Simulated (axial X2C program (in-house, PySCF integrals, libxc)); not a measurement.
# SrN⁺: bond curves with and without spin–orbit coupling

What are the state, bond length, wavenumber and bond energy of SrN⁺, and what does spin–orbit coupling change?

Program: an in-house X2C program for linear molecules on PySCF integrals. Level of theory: all-electron X2C, Sr dyall-v3z, N dyall-v3z. These are calculated values, not measurements.

**1. The job**

The input, task.json:

```json
{"zs": [38, 7], "q": 1, "bas": ["dyall-v3z", "dyall-v3z"], "levels": ["PBE0", "HF", "BHandHLYP", "TPSSh"], "cc": false, "r0": 2.17, "npts": 10, "nst": 2, "ntry": 6}
```

Keys: zs atomic numbers; q charge; bas basis sets; levels methods (HF also brings MP2); cc coupled cluster on or off; r0 starting distance in Å; npts points asked for on the curve; nst determinants followed; ntry starts of the search.

Started as:

```console
> python so2c.py task.json out
```

Spin-free means the one-electron spin-free X2C Hamiltonian; two-component (2c) means X2C with spin–orbit coupling and atomic mean-field two-electron Coulomb and Gaunt terms. Basis: Sr dyall-v3z contracted to [13s12p8d3f], N dyall-v3z contracted to [6s6p2d1f]; Gaussian nuclei, density fitting. Masses: Sr 87.906 u, N 14.003 u.

Notation: σ, π±, δ± give the projection m of an orbital's angular momentum (0, ±1, ±2), α and β its spin, Λ and M_S the sums; ω is the projection of a spinor's total angular momentum and Ω the sum. Logs are in hartree.

Further steps of the session: PBE0, spin-free; HF, spin-free; BHandHLYP, spin-free; TPSSh, spin-free; A higher determinant, spin-free; PBE0, 2c; HF, 2c; BHandHLYP, 2c; TPSSh, 2c; A higher determinant, 2c.

**Question.** What will these runs give? Wanted: for each run, Hamiltonian; Re; ωe; De; μ.

**Answer**, as computed:

Lowest determinant found, spin-free: M_S = 1, Λ = 0 (beyond closed shells: π+α, π-α).

Lowest determinant found, 2c: Ω = 1 (unpaired: ω = -1/2, ω = 3/2).

```json
{"Hamiltonian": "spin-free", "level": "PBE0", "Re (Å)": "2.277", "ωe (cm⁻¹)": "470", "De (eV)": "1.56", "μ (D)": "-6.87"}
{"Hamiltonian": "spin-free", "level": "BHandHLYP", "Re (Å)": "2.289", "ωe (cm⁻¹)": "471", "De (eV)": "1.18", "μ (D)": "-7.47"}
{"Hamiltonian": "spin-free", "level": "TPSSh", "Re (Å)": "2.287", "ωe (cm⁻¹)": "470", "De (eV)": "1.85", "μ (D)": "-6.74"}
{"Hamiltonian": "2c", "level": "PBE0", "Re (Å)": "2.277", "ωe (cm⁻¹)": "471", "De (eV)": "1.56", "μ (D)": "-6.86"}
{"Hamiltonian": "2c", "level": "BHandHLYP", "Re (Å)": "2.289", "ωe (cm⁻¹)": "471", "De (eV)": "1.18", "μ (D)": "-7.47"}
{"Hamiltonian": "2c", "level": "TPSSh", "Re (Å)": "2.287", "ωe (cm⁻¹)": "470", "De (eV)": "1.85", "μ (D)": "-6.74"}
```

Dipoles are positive if N is the positive end and refer to the centre of mass. No constants: spin-free HF (too few points lie around the minimum for a second fit to confirm the first); spin-free MP2 (too few points lie around the minimum for a second fit to confirm the first); 2c HF (too few points lie around the minimum for a second fit to confirm the first); 2c MP2 (too few points lie around the minimum for a second fit to confirm the first).

At PBE0, going from spin-free to two-component changes Re by 0 mÅ, ωe by 0.0 % and De by 0.00 eV, which is small (part of it comes from the scalar share of the two-electron terms).

De refers to Sr+ + N. The state is a single determinant with fixed occupations, the lowest that a limited PBE0 search found. Dissociation energies refer to the lowest single-determinant-based atoms at the same level and basis. Density functionals use the spin component along the axis (collinear). The meta-GGAs lack a current-density term, which matters for open shells with orbital currents, atoms included. With several unpaired electrons one determinant need not be a pure state. The spin-free determinant is spin-contaminated at some levels.

Time and hardware: 13 timed runs behind this (inputs of 2 atoms) took 4.2 to 28 s of wall time each (median 9.1 s), on one thread (processor not recorded).
